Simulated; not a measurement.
Working through vertical energies of changing the electron count of CH₇BOSi, SMILES BCO[SiH3]

With the DFT code, driven from Python.

`ch7bosi.xyz`
```text
11

B    -0.93410    1.82520   -0.30520
C    -0.06360    0.57870   -0.39200
O    -0.44570   -0.28400    0.64410
Si    0.67270   -1.67780    0.57630
H    -1.68420    2.14370   -1.24130
H    -0.96470    2.57150    0.64370
H    -0.19970    0.10590   -1.37950
H     1.03460    0.93980   -0.30310
H     0.24430   -2.58860    1.71390
H     2.01170   -1.29630    0.74910
H     0.39420   -2.37500   -0.68540
```

Notebook, run cell by cell (the value of a cell's last expression is shown):

**Cell 1**
```python
from dataclasses import dataclass

import dft as az
```

**Cell 2**
```python
@dataclass
class Options:
    basis_set: str = "def2-SVPD"
    level: str = "mp2"
```

**Cell 3**
```python
settings = Options()
```

**Cell 4**
```python
def total_energy(molecule, charge=0, unpaired=0):
    calc = molecule.calculation().basis(gaussian=settings.basis_set).correlation(settings.level)
    if charge:
        calc = calc.charge(charge)
    if unpaired:
        calc = calc.spin("collinear", total=unpaired)
    report = calc.run(threads=1, pin="off").report
    if report["published_state_doubts"]:
        print("  doubts:", report["published_state_doubts"])
    return report["free_energy_ev"]
```

**Cell 5**
```python
system = az.Crystal.molecule_from_extxyz("ch7bosi.xyz")

# delta-SCF style differences, no relaxation
parent = total_energy(system, 0, 0)
cation = total_energy(system, 1, 1)
print(f"E(N)   = {parent:.5f} eV")
print(f"E(N-1) = {cation:.5f} eV  (1 unpaired)")
print(f"vertical ionisation energy {cation - parent:.3f} eV")
anion = total_energy(system, -1, 1)
print(f"E(N+1) = {anion:.5f} eV  (1 unpaired)")
print(f"vertical electron affinity {parent - anion:.3f} eV" + ("" if anion < parent else " (unbound in this basis)"))
print(f"fundamental gap IP - EA = {cation + anion - 2 * parent:.3f} eV")
```
Output:
```text
E(N)   = -11721.03968 eV
E(N-1) = -11710.13962 eV  (1 unpaired)
vertical ionisation energy 10.900 eV
E(N+1) = -11720.69200 eV  (1 unpaired)
vertical electron affinity -0.348 eV (unbound in this basis)
fundamental gap IP - EA = 11.248 eV
```

At this unrelaxed geometry removing an electron costs 10.90 eV and an added one is unbound in this basis (by 0.35 eV).

Reading the output:
- Total energies depend on the basis set; only differences at equal settings carry meaning.
- The geometry is a force-field or estimated start, not a minimum of this method, and the basis set is short of its limit. All parts are taken at fixed geometry, without zero-point energy. At an unrelaxed start these energies can be a whole eV from those at the minimum, and a small affinity can change sign.
- A negative electron affinity means that the anion is unbound here; its size hangs on the basis and tends to about zero as the basis grows, and so does its part in any gap built on it.
- Wall time of the script: 28 s on 1 thread of Arm Neoverse V1, on a shared host, peak memory 0.47 GiB.
